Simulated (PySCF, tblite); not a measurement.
**C₄H₁₁AsO₂Si₂: geometry, infrared bands and NMR shifts**

Wanted: the infrared bands and NMR shifts of C₄H₁₁AsO₂Si₂ (`C=C[C@@H](C=O)[Si@@H]([AsH2])O[SiH3]`), by calculation.

Computed with tblite 0.8.0 and PySCF 2.14.0, with density-fitted response routines of our own, on a single molecule in the gas phase. Atoms count from 0, in the outputs and in this text.

## (1) The starting structure

20 atoms, charge 0, multiplicity 1; geometry from: force field or distance geometry start.

Bonds of the start (Å): C0–C1 1.33, C1–C2 1.52, C2–C3 1.51, C3–O4 1.23, C2–Si5 1.86, Si5–As6 2.32, Si5–O7 1.72, O7–Si8 1.72, C0–H9 1.09, C0–H10 1.09, C1–H11 1.07, C2–H12 1.12, C3–H13 1.08, Si5–H14 1.48, As6–H15 1.58, As6–H16 1.56, Si8–H17 1.47, Si8–H18 1.46, Si8–H19 1.47.

## (2) Relaxing the molecule with GFN2-xTB

Job settings and geometry (Å):

```
{"job": {"kind": "relax", "xc": "GFN2-xTB", "basis": "xTB"}, "charge": 0, "multiplicity": 1}
C     -2.468200     1.405900     1.151700
C     -1.781800     0.974600     0.092200
C     -1.154300    -0.406900     0.076100
C     -1.491600    -1.068400    -1.235200
O     -2.095000    -2.138900    -1.231200
Si     0.690100    -0.256100     0.255700
As     1.637500    -2.376600     0.328800
O      1.334400     0.627500    -1.077500
Si     2.877700     1.202100    -0.595400
H     -2.649300     0.776300     2.024100
H     -2.889200     2.411800     1.147700
H     -1.613900     1.640400    -0.733200
H     -1.544100    -1.021000     0.928000
H     -1.186900    -0.623300    -2.169700
H      0.956000     0.445900     1.533600
H      0.470800    -2.922000     1.237100
H      0.927300    -2.808000    -0.988000
H      2.733300     2.120800     0.543100
H      3.755500     0.087300    -0.231500
H      3.486700     1.939300    -1.710200
```

Command:

```
$ OMP_NUM_THREADS=1 python probes_run.py task.json out
```

One launch serves the whole session: the jobs run in the order shown.

The log of the run:

```text
step      E/eV     max force
  0    -766.27153    2.898
  1    -766.50911    2.805
  2    -766.65983    1.016
  3    -766.72358    0.795
  4    -766.79644    0.640
  5    -766.82044    0.481
  6    -766.84743    0.345
  7    -766.87084    0.272
  8    -766.88498    0.298
  9    -766.90370    0.374
 10    -766.92206    0.378
 11    -766.94441    0.410
 12    -766.97023    0.359
 13    -767.00302    0.426
 14    -767.03903    0.461
 15    -767.07063    0.461
 16    -767.09273    0.278
 17    -767.10783    0.276
 18    -767.12182    0.302
 19    -767.13426    0.338
 20    -767.14382    0.412
 21    -767.15506    0.254
 22    -767.16931    0.480
 23    -767.18064    0.501
 24    -767.19726    0.364
 25    -767.20951    0.234
 26    -767.21633    0.145
 27    -767.21996    0.419
 28    -767.22410    0.183
 29    -767.22805    0.150
 30    -767.23159    0.115
 31    -767.23298    0.105
 32    -767.23521    0.122
 33    -767.23669    0.106
 34    -767.23842    0.124
 35    -767.24008    0.131
 36    -767.24210    0.128
 37    -767.24433    0.126
 38    -767.24644    0.109
 39    -767.24792    0.081
 40    -767.24886    0.067
 41    -767.24971    0.074
 42    -767.25082    0.093
 43    -767.25212    0.106
 44    -767.25322    0.080
 45    -767.25399    0.066
 46    -767.25468    0.063
 47    -767.25560    0.085
 48    -767.25670    0.088
 49    -767.25760    0.053
 50    -767.25819    0.056
 51    -767.25875    0.057
 52    -767.25960    0.081
 53    -767.26084    0.104
 54    -767.26213    0.091
 55    -767.26302    0.058
 56    -767.26358    0.062
 57    -767.26419    0.065
 58    -767.26502    0.090
 59    -767.26589    0.083
 60    -767.26650    0.046
 61    -767.26682    0.036
 62    -767.26705    0.042
 63    -767.26732    0.038
 64    -767.26767    0.047
 65    -767.26804    0.051
 66    -767.26837    0.049
 67    -767.26861    0.039
 68    -767.26875    0.035
 69    -767.26884    0.032
 70    -767.26894    0.025
 71    -767.26904    0.029
 72    -767.26915    0.033
 73    -767.26926    0.026
 74    -767.26936    0.034
 75    -767.26945    0.031
 76    -767.26957    0.035
 77    -767.26973    0.034
 78    -767.26991    0.037
 79    -767.27009    0.043
 80    -767.27027    0.035
 81    -767.27045    0.035
 82    -767.27061    0.029
 83    -767.27074    0.027
 84    -767.27084    0.024
 85    -767.27094    0.028
 86    -767.27104    0.032
 87    -767.27116    0.027
 88    -767.27127    0.027
 89    -767.27136    0.021
 90    -767.27143    0.020
 91    -767.27150    0.019
 92    -767.27157    0.023
 93    -767.27166    0.021
 94    -767.27175    0.023
 95    -767.27184    0.021
 96    -767.27190    0.016
 97    -767.27196    0.016
 98    -767.27201    0.018
 99    -767.27208    0.021
100    -767.27215    0.022
101    -767.27223    0.024
102    -767.27230    0.031
103    -767.27239    0.035
104    -767.27255    0.035
105    -767.27299    0.058
106    -767.27341    0.057
107    -767.27397    0.043
108    -767.27433    0.054
109    -767.27402    0.131
110    -767.27498    0.044
111    -767.27529    0.040
112    -767.27654    0.137
113    -767.27730    0.068
114    -767.27782    0.058
115    -767.27798    0.235
116    -767.27996    0.049
117    -767.28066    0.057
118    -767.27931    0.270
119    -767.28259    0.079
120    -767.28358    0.086
121    -767.28291    0.318
122    -767.28770    0.066
123    -767.28910    0.054
124    -767.28826    0.205
125    -767.29157    0.046
126    -767.29230    0.041
127    -767.29302    0.100
128    -767.29383    0.052
129    -767.29430    0.065
130    -767.29496    0.065
131    -767.29525    0.087
132    -767.29546    0.024
133    -767.29559    0.018
134    -767.29566    0.022
135    -767.29574    0.022
136    -767.29585    0.018
137    -767.29596    0.020
138    -767.29607    0.021
139    -767.29616    0.024
140    -767.29625    0.024
141    -767.29636    0.022
142    -767.29650    0.024
143    -767.29666    0.034
144    -767.29684    0.044
145    -767.29702    0.042
146    -767.29717    0.028
147    -767.29729    0.021
148    -767.29739    0.023
149    -767.29750    0.024
150    -767.29763    0.025
151    -767.29777    0.026
152    -767.29794    0.033
153    -767.29817    0.040
154    -767.29847    0.040
155    -767.29877    0.034
156    -767.29900    0.036
157    -767.29919    0.036
158    -767.29943    0.045
159    -767.29974    0.049
160    -767.30008    0.044
161    -767.30032    0.075
162    -767.30059    0.033
163    -767.30078    0.028
164    -767.30102    0.028
165    -767.30117    0.028
166    -767.30140    0.032
167    -767.30163    0.040
168    -767.30186    0.034
169    -767.30191    0.068
170    -767.30226    0.069
171    -767.30261    0.032
172    -767.30307    0.030
173    -767.30440    0.145
174    -767.30519    0.113
175    -767.30560    0.351
176    -767.30891    0.118
177    -767.31368    0.144
178    -767.30706    0.606
179    -767.32151    0.211
180    -767.32718    0.164
181    -767.33266    0.508
182    -767.34353    0.231
183    -767.35166    0.233
184    -767.36549    0.452
185    -767.37841    0.322
186    -767.38545    0.181
187    -767.39089    0.389
188    -767.39944    0.182
189    -767.40409    0.255
190    -767.41079    0.343
191    -767.41664    0.262
192    -767.42566    0.263
193    -767.43481    0.207
194    -767.44490    0.234
195    -767.45284    0.231
196    -767.45666    0.170
197    -767.45953    0.099
198    -767.46154    0.104
199    -767.46362    0.098
200    -767.46546    0.081
201    -767.46673    0.087
202    -767.46798    0.095
203    -767.46894    0.071
204    -767.46977    0.056
205    -767.47050    0.056
206    -767.47128    0.063
207    -767.47228    0.092
208    -767.47364    0.100
209    -767.47529    0.092
210    -767.47703    0.089
211    -767.47873    0.085
212    -767.48041    0.076
213    -767.48207    0.070
214    -767.48348    0.060
215    -767.48452    0.057
216    -767.48519    0.049
217    -767.48556    0.035
218    -767.48579    0.026
219    -767.48598    0.028
220    -767.48616    0.029
221    -767.48634    0.029
222    -767.48647    0.023
223    -767.48658    0.021
224    -767.48665    0.020
225    -767.48675    0.024
226    -767.48688    0.029
227    -767.48704    0.032
228    -767.48722    0.036
229    -767.48741    0.036
230    -767.48762    0.036
231    -767.48780    0.036
232    -767.48796    0.022
233    -767.48808    0.026
234    -767.48818    0.029
235    -767.48828    0.035
236    -767.48837    0.027
237    -767.48845    0.024
238    -767.48851    0.020
239    -767.48856    0.026
240    -767.48862    0.023
241    -767.48866    0.014
242    -767.48869    0.013
243    -767.48871    0.011
244    -767.48872    0.010
245    -767.48873    0.006
```

Step by step: (not every step is listed)

```
step  energy from step 0 (eV)  largest force (eV/Å)
   0                   0.0000                2.8976
   1                  -0.2376                2.8052
   2                  -0.3883                1.0161
   3                  -0.4520                0.7952
   4                  -0.5249                0.6398
   5                  -0.5489                0.4808
   6                  -0.5759                0.3448
   7                  -0.5993                0.2716
   8                  -0.6135                0.2976
  31                  -0.9615                0.1049
  54                  -0.9906                0.0908
  77                  -0.9982                0.0344
 100                  -1.0006                0.0225
 123                  -1.0176                0.0543
 146                  -1.0256                0.0284
 169                  -1.0304                0.0680
 192                  -1.1541                0.2627
 215                  -1.2130                0.0565
 238                  -1.2170                0.0199
 240                  -1.2171                0.0232
 241                  -1.2171                0.0143
 242                  -1.2172                0.0128
 243                  -1.2172                0.0108
 244                  -1.2172                0.0103
 245                  -1.2172                0.0058
```

Close pairs (by a distance rule), those that changed most:

```
   bond  before (Å)  after (Å)  change (Å)
 C2–Si5       1.859      1.973      +0.114
 Si5–O7       1.724      1.625      -0.099
 O7–Si8       1.716      1.628      -0.088
As6–H16       1.557      1.496      -0.061
As6–H15       1.576      1.516      -0.060
  C2–C3       1.507      1.455      -0.052
  C1–C2       1.517      1.473      -0.045
 C2–H12       1.120      1.091      -0.029
```

The next job starts from the end point, and lists it.

## (3) Vibrational analysis with GFN2-xTB

Job settings and geometry (Å):

```
{"job": {"kind": "ir", "xc": "GFN2-xTB", "basis": "xTB"}, "charge": 0, "multiplicity": 1}
C     -2.593923     1.434946     1.108641
C     -1.727277     1.141223     0.153034
C     -1.241024    -0.217379    -0.141638
C     -0.895878    -0.501241    -1.526672
O     -0.608430    -1.605093    -1.947352
Si     0.481811    -0.584017     0.747424
As     1.155724    -2.628066    -0.089630
O      1.507956     0.592948     0.296434
Si     2.677546     1.021692    -0.752237
H     -3.025386     0.670218     1.733832
H     -2.909674     2.444919     1.303101
H     -1.298864     1.927073    -0.455726
H     -1.887715    -0.993629     0.269876
H     -0.823289     0.379550    -2.192610
H      0.238843    -0.229377     2.151639
H      2.014808    -2.900183     1.129192
H      0.029648    -3.356586     0.572859
H      3.113707     2.308253    -0.221703
H      3.711257    -0.015498    -0.709957
H      2.075013     1.120927    -2.082452
```

The log of the run:

```text
mode    cm-1     km/mol
  1      24.2      0.47
  2      34.9      0.47
  3      46.3      0.10
  4      64.0      2.70
  5      73.1      0.60
  6     119.9      3.01
  7     145.9      0.81
  8     165.8      5.43
  9     185.8      0.26
 10     200.8      7.74
 11     226.3     10.71
 12     239.7     32.94
 13     287.0      7.81
 14     377.4      9.99
 15     453.5      6.54
 16     537.3     57.35
 17     544.3     36.26
 18     572.0     75.27
 19     595.7      8.71
 20     605.7    103.13
 21     627.8     55.82
 22     645.8     26.22
 23     664.7    104.04
 24     686.0     18.08
 25     724.8    240.14
 26     751.6    199.99
 27     774.9    248.85
 28     813.4    367.68
 29     876.6     22.39
 30     897.6     14.27
 31     951.4     16.31
 32    1001.0     53.97
 33    1006.1    152.81
 34    1018.1    116.94
 35    1053.4    497.69
 36    1141.1     76.24
 37    1167.9     30.11
 38    1229.4      0.86
 39    1311.0      9.12
 40    1375.7     12.15
 41    1420.0      7.75
 42    1682.2    424.81
 43    1698.0     22.76
 44    1840.7    686.93
 45    1957.7    588.15
 46    2205.8    265.64
 47    2229.2    314.75
 48    2248.8    202.18
 49    2298.7    246.15
 50    2766.9    107.30
 51    2959.8     29.06
 52    3053.5     33.11
 53    3099.7     22.68
 54    3131.8     41.33
```

Which atoms move in the most intense modes:

```
cm⁻¹  km/mol                                   atoms
 775   248.8                      H19 49 %, H18 39 %
 813   367.7  H19 27 %, H17 26 %, H18 25 %, Si8 15 %
1053   497.7             O7 64 %, H12 11 %, Si5 11 %
1682   424.8                        C3 60 %, O4 36 %
1841   686.9                                H15 98 %
1958   588.1                                H16 99 %
2206   265.6                                H14 96 %
2229   314.8                      H18 84 %, H19 12 %
```

## (4) Nuclear shieldings: PBE0/pcSseg-1

The job, as its differences from that of step 3:

```diff
@@ -1,2 +1,2 @@
-{"job": {"kind": "ir", "xc": "GFN2-xTB", "basis": "xTB"}, "charge": 0, "multiplicity": 1}
+{"job": {"kind": "nmr", "xc": "PBE0", "basis": "pcSseg-1"}, "charge": 0, "multiplicity": 1}
 C     -2.593923     1.434946     1.108641
```

Level: GIAO PBE0/pcSseg-1 NMR shielding, non-relativistic, gas phase.

The log of the run:

```text
coarse grid: 78432 points
cycle   1  E = -3122.9948102098  dE =  3.970e-01  |g| = 1.267e+00  |ddm| = 4.236e+00
cycle   2  E = -3122.3699491742  dE =  6.249e-01  |g| = 2.127e+00  |ddm| = 3.286e+00
cycle   3  E = -3123.2043494763  dE = -8.344e-01  |g| = 3.872e-01  |ddm| = 2.729e+00
cycle   4  E = -3123.2280727210  dE = -2.372e-02  |g| = 1.478e-01  |ddm| = 4.147e-01
cycle   5  E = -3123.2316595031  dE = -3.587e-03  |g| = 5.436e-02  |ddm| = 1.862e-01
cycle   6  E = -3123.2321955887  dE = -5.361e-04  |g| = 9.588e-03  |ddm| = 5.524e-02
cycle   7  E = -3123.2322159291  dE = -2.034e-05  |g| = 2.444e-03  |ddm| = 1.227e-02
cycle   8  E = -3123.2322173753  dE = -1.446e-06  |g| = 7.409e-04  |ddm| = 3.927e-03
final grid: 163272 points
cycle   9  E = -3123.2322570127  dE =  1.064e-07  |g| = 1.226e-03  |ddm| = 3.418e-03
cycle  10  E = -3123.2322561278  dE =  8.849e-07  |g| = 2.311e-03  |ddm| = 2.947e-03
cycle  11  E = -3123.2322573689  dE = -1.241e-06  |g| = 2.348e-04  |ddm| = 2.004e-03
cycle  12  E = -3123.2322573810  dE = -1.210e-08  |g| = 4.138e-05  |ddm| = 2.738e-04
cycle  13  E = -3123.2322573813  dE = -3.415e-10  |g| = 7.761e-06  |ddm| = 3.624e-05
converged SCF energy = -3123.2322573813

GIAO shielding tensors (ppm)
atom      isotropic    diamagn.    paramagn.     s11        s22        s33       span
  0 C       65.269     252.874    -187.604    -44.901     79.090    161.620    206.521
  1 C       46.426     256.511    -210.085    -72.921     52.077    160.123    233.044
  2 C      118.566     262.039    -143.473     94.126    126.528    135.044     40.918
  3 C      -22.810     252.527    -275.337   -109.606    -48.293     89.471    199.077
  4 O     -328.226     401.727    -729.953   -934.676   -397.347    347.345   1282.022
  5 Si     311.053     880.920    -569.867    276.447    298.756    357.957     81.509
  6 As    1982.864    2880.237    -897.373   1849.264   2005.722   2093.607    244.343
  7 O      305.359     401.493     -96.134    220.622    335.966    359.490    138.868
  8 Si     387.841     880.458    -492.617    350.613    356.278    456.631    106.018
  9 H       26.309      31.521      -5.211     22.878     25.199     30.850      7.972
 10 H       26.157      28.872      -2.716     23.270     25.199     30.001      6.730
 11 H       24.847      32.808      -7.961     22.342     24.327     27.871      5.529
 12 H       28.704      35.254      -6.549     24.329     28.363     33.421      9.091
 13 H       21.632      31.445      -9.813     19.574     21.252     24.071      4.497
 14 H       25.956      30.915      -4.959     23.138     24.219     30.511      7.373
 15 H       29.866      29.822       0.045     22.465     24.246     42.888     20.423
 16 H       30.014      31.003      -0.990     22.550     24.922     42.570     20.020
 17 H       26.685      29.051      -2.366     22.924     24.667     32.466      9.542
 18 H       26.708      29.278      -2.571     22.550     26.225     31.349      8.799
 19 H       26.777      30.477      -3.700     23.380     25.729     31.222      7.842
```

Wall time 2.1 min (1 thread of Arm Neoverse N1, shared host); peak memory 1.1 GiB.

The references, computed at this level on geometries of the same kind, shield at (ppm): ¹H TMS 31.72, ¹³C TMS 186.9, ²⁹Si TMS 349.2, ¹⁷O H2O 336.1, ⁷⁵As AsH3 1989. Their shielding less the atom's gives the shift. The references are single molecules in the gas phase, so shifts against H2O, NH3, PH3, H3PO4 or CFCl3 are not on the usual liquid scales and can be off by tens of ppm. Shifts against hydride references such as AlH4− lie on their own scale. Atoms listed in one row are averaged.

```
        atoms                                          environment  σ (ppm)  δ (ppm)
           C3                             aldehyde carbonyl carbon    -22.8    209.7
           C1                                            alkene CH     46.4    140.5
           C0                                 terminal =CH2 carbon     65.3    121.7
           C2                 sp3 CH bonded to Si, α to a carbonyl    118.6     68.4
          H13              hydrogen on an aldehyde carbonyl carbon    21.63    10.08
          H11                             hydrogen on an alkene CH    24.85     6.87
          H14             hydrogen on a silicon bonded to C, As, O    25.96     5.76
          H10                   hydrogen on a terminal =CH2 carbon    26.16     5.56
           H9                   hydrogen on a terminal =CH2 carbon    26.31     5.41
H17, H18, H19                    hydrogen on a silicon bonded to O    26.72     4.99
          H12  hydrogen on an sp3 CH bonded to Si, α to a carbonyl    28.70     3.01
     H15, H16                  hydrogen on an arsenic bonded to Si    29.94     1.78
           O4                                      aldehyde oxygen   -328.2    664.3
           O7                                oxygen bonded to 2 Si    305.4     30.7
          Si5                        silicon bonded to C, As, O, H    311.1     38.1
          Si8                             silicon bonded to O, 3 H    387.8    -38.7
          As6                            arsenic bonded to Si, 2 H     1983        6
```

The run also stored atomic charges by several schemes (e):

```
atoms  Mulliken    IAO  Hirshfeld  ESP fit
   C0     -0.13  -0.33      -0.10    -0.40
   C1     -0.18  -0.13      -0.04    -0.28
   C2     -0.56  -0.43      -0.12    -0.01
   C3      0.31   0.25       0.12     0.31
   O4     -0.40  -0.43      -0.22    -0.42
  Si5      1.00   0.95       0.36     0.24
  As6     -0.32   0.00       0.06    -0.12
   O7     -0.75  -0.88      -0.30    -0.31
  Si8      0.71   0.88       0.39     0.52
```

Mayer bond orders: C0–C1 1.97, C1–C2 1.00, C2–C3 1.00, C3–O4 1.89, C2–Si5 0.71, Si5–As6 0.98, Si5–O7 0.93, O7–Si8 0.91.

## (5) What came out

| quantity | value |
| --- | --- |
| strongest single infrared mode (GFN2-xTB) | 1841 cm⁻¹, 687 km/mol |
| zero-point energy (GFN2-xTB) | 81.2 kcal/mol |
| ¹³C shifts against TMS (PBE0/pcSseg-1) | 209.7, 140.5, 121.7, 68.4 ppm |
| ¹H shifts against TMS (PBE0/pcSseg-1, means over atoms taken as alike) | 10.08, 6.87, 5.76, 5.56, 5.41, 4.99, 3.01, 1.78 ppm |
| ¹⁷O shifts against H2O (PBE0/pcSseg-1) | 664.3, 30.7 ppm |
| ²⁹Si shifts against TMS (PBE0/pcSseg-1) | 38.1, -38.7 ppm |
| ⁷⁵As shifts against AsH3 (PBE0/pcSseg-1) | 6 ppm |

**Reading.** The optimisation took 245 steps and gained 1.217 eV; among the close pairs (by a distance rule), C2–Si5 changed most, from 1.859 to 1.973 Å. All 54 modes are real, so the xTB geometry is a minimum. The strongest single mode, at 1841 cm⁻¹, moves mainly H15. Unscaled tight-binding wavenumbers are off by several per cent, some by more. Its intensities can rank the bands wrongly. C3 (aldehyde carbonyl carbon) lies farthest downfield among carbon, at 209.7 ppm; low-lying n→π* states of the double bond to the heteroatom give a large paramagnetic term (-275 ppm). H13 (hydrogen on an aldehyde carbonyl carbon) lies farthest downfield among hydrogen, at 10.08 ppm; the C=O anisotropy and electron withdrawal place aldehyde protons far downfield. At PBE0/pcSseg-1: The largest span, 1282 ppm, is at O4, where the paramagnetic term is -730 ppm. Spin-orbit coupling is left out, which matters for shieldings and couplings at and beside the heavy atoms.
